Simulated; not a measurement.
# CmSb: the cost of one run

Method: DFT PBE+U (U_eff = 4 eV on Cm 5f), scalar-relativistic, plane waves, PAW.

23 further runs of the same task are left out: 6 that didn't finish, 17 set aside as unsound or not needed.

## (1) The structure to begin with

The structure is orthorhombic, space group Cmcm (No. 63). The conventional cell has a = 4.475 Å, b = 11.824 Å, c = 4.409 Å, α = 90.00°, β = 90.00°, γ = 90.00°. Cm (site symmetry m2m) has 7 Sb at 3.28 to 3.44 Å as nearest neighbours. Around Sb (site symmetry m2m) lie 2 Sb at 2.67 Å.

Structure file:

```cif
data_structure
_symmetry_space_group_name_H-M 'Cmcm'
_symmetry_Int_Tables_number 63
_cell_length_a 4.4746
_cell_length_b 11.8242
_cell_length_c 4.4091
_cell_angle_alpha 90.000
_cell_angle_beta 90.000
_cell_angle_gamma 90.000
_cell_volume 233.28
loop_
_atom_site_label
_atom_site_type_symbol
_atom_site_symmetry_multiplicity
_atom_site_Wyckoff_symbol
_atom_site_fract_x
_atom_site_fract_y
_atom_site_fract_z
_atom_site_occupancy
Cm1 Cm 4 c 0.00000 0.14525 0.75000 1
Sb1 Sb 4 c 0.00000 0.43600 0.75000 1
```

Starting moments: Cm 7.00 μB.

## (2) At the starting volume (PBE+U, 4×4×4 mesh)

File input.yaml:

```yaml
crystal:
  lattice:
    - [2.2372850144, -5.9121056555, 0.0]
    - [2.2372850144, 5.9121056555, 0.0]
    - [0.0, 0.0, 4.4090635976]
  atoms:
    - { symbol: Cm, position: [0.85475, 0.14525, 0.25], spin: 7.0 }
    - { symbol: Cm, position: [0.14525, 0.85475, 0.75], spin: 7.0 }
    - { symbol: Sb, position: [0.564, 0.436, 0.25] }
    - { symbol: Sb, position: [0.436, 0.564, 0.75] }
basis:
  ecutwfc: 420
  ecutrho_ratio: 4
kpoints:
  mp_grid: { grid: [4, 4, 4] }
hamiltonian:
  xc: pbe
  hubbard: { sites: [{ species: Cm, l: f, u_eff: 4.0 }] }
scf:
  occupations: { method: gaussian, width: 0.05 }
output:
  forces: true
  stress: true
  eigenvalues: true
  populations: true
  hubbard: { sites: [{ species: Cm, l: f }] }
magnetization:
  spin_polarized: true
```

Q: Estimate wall time and peak memory on 2 threads of an Arm CPU, shared host.

About 13 s, with a peak of 0.62 GiB.
